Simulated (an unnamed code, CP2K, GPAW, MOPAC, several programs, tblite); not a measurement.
**SnGeSe2 (ordering on rocksalt) from semi-empirical methods to plane-wave DFT**

An ordered 4-atom cell of SnGeSe2 on the rocksalt lattice (R-3m), relaxed with r2SCAN in the unnamed code, was computed with several methods. It is trigonal, R-3m (No. 166); a = 4.107 Å, c = 20.202 Å in the conventional setting, 24.59 Å³ an atom. Ge has 6 Se at 2.84 Å; Sn has 6 Se at 2.98 Å; Se has 3 Ge at 2.84 Å and 3 Sn at 2.98 Å. Spin-unpolarised throughout. Whether this structure exists isn't addressed.

```yaml
crystal:
  lattice:
    - [2.05342, 1.18554, 6.73412]
    - [-2.05342, 1.18554, 6.73412]
    - [0.00000, -2.37108, 6.73412]
  atoms:
    - { symbol: Ge, position: [0.00000, 0.00000, 0.00000] }
    - { symbol: Sn, position: [0.50000, 0.50000, 0.50000] }
    - { symbol: Se, position: [0.25566, 0.25566, 0.25566] }
    - { symbol: Se, position: [0.74434, 0.74434, 0.74434] }
```

Gaps and times are for a single point on this cell; volume and bulk modulus come from each method's own relaxation or energy curve at fixed shape, which is too stiff where a cell has free coordinates or axes. Times are rough, from shared hosts (Arm Neoverse V2), and each method has its own mesh and cell size. A double dagger marks a value from a curve with shape and coordinates held. A star marks a curve whose lowest point is an end point. PM6 (MOPAC), PM7 (MOPAC), GFN1-xTB (tblite) treat a cluster of cells at its zone centre, which samples few k points: where these miss a band edge, the gap comes out too large for that reason alone. Gaps from k meshes are read at a limited set of points (mesh, symmetry points, PBE's band edges), so each method's own least gap may be somewhat smaller. xTB and the PM methods were fitted mostly to molecules, and can miss a solid's gap by electronvolts. Minimal bases can be far off for gaps. GLLB-SC's gap includes the derivative discontinuity. d marks a direct gap, i an indirect one (no mark: not told apart), a dash a value that wasn't computed or didn't pass its checks.

| method | kind | gap (eV) | own volume (Å³/atom) | bulk modulus (GPa) | atoms computed | processor time |
| --- | --- | --- | --- | --- | --- | --- |
| light PBE (260 eV and a coarse mesh) | light plane-wave | overlap 0.01 | – | – | 4 | 2.3 s |
| PBE/single zeta (GPAW) | small basis | 0.01 | – | – | 4 | – |
| GFN1-xTB (tblite) | tight binding | 0.74 | – | – | 108 | – |
| PM6 (MOPAC) | semi-empirical | 1.25 | – | – | 108 | – |
| PBE | semilocal | overlap 0.03 | 25.17 | – | 4 | 13 s |
| PBE/SZV (CP2K) | small basis | overlap 0.06 | 27.49*‡ | – | 4 | – |
| PBE/DZVP (CP2K) | small basis | 0.02 | 25.40‡ | – | 4 | – |
| r2SCAN | semilocal | 0.01 | 24.59 | – | 4 | 37 s |
| PM7 (MOPAC) | semi-empirical | 3.31 | – | – | 108 | – |
| GLLB-SC (GPAW) | model potential | 0.01 | – | – | 4 | – |

Volumes against r2SCAN's: PBE +2.4 %.

Runs without a result: GFN2-xTB (tblite) (single point).

With PBE and r2SCAN the bands overlap or touch, or nearly. Semilocal functionals can close a real gap, so this doesn't show a metal; small gaps of other methods may in turn close between the points read or with spin-orbit coupling, and the solid may be a semimetal.

No spin-orbit coupling is included; it can move band edges with weight on the heavy atoms by tenths of an eV.
